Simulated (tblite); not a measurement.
# C2H9AlZn: the cost of one run

Programs: tblite 0.8.0 and PySCF 2.14.0. All values are calculated, for the isolated system unless a continuum is named. Atoms count from 0, parts from 1.

## 1. The system as given

13 atoms, charge 0, multiplicity 1; geometry: rigid parts in contact. Parts: 1 = atoms 0–3, `[AlH3]`, charge 0; 2 = atoms 4–12, `[CH3][Zn][CH3]`, charge 0.

## 2. Docking the parts with GFN2-xTB

The job: settings as JSON, then the geometry in Å.

```
{"job": {"kind": "dock", "xc": "GFN2-xTB", "basis": "xTB"}, "charge": 0, "multiplicity": 1, "parts": [{"atoms": "0-3", "charge": 0, "multiplicity": 1}, {"atoms": "4-12", "charge": 0, "multiplicity": 1}]}
Al     0.000058    -0.000159     0.000056
H      0.387845    -0.618417     1.370905
H      0.882553     1.112928    -0.627660
H     -1.270456    -0.494351    -0.743301
C      0.490659    -3.672493    -0.678400
Zn    -0.520257    -2.710126     0.812019
C     -1.533086    -1.750084     2.303700
H      1.393025    -4.151384    -0.308385
H     -0.115296    -4.446954    -1.140588
H      0.792710    -2.989240    -1.467373
H     -1.494211    -0.670455     2.187619
H     -1.121915    -1.981438     3.282546
H     -2.582402    -2.031653     2.323502
```

Method: GFN2-xTB search for minima from random contacts, gas phase.

Started as:

```bash
OMP_NUM_THREADS=1 python cluster_run.py task.json out
```

This one command runs all jobs of the session in turn.

Q: Estimate the wall time of this first job on 1 thread of Arm Neoverse V1, shared host.

About 10 s.
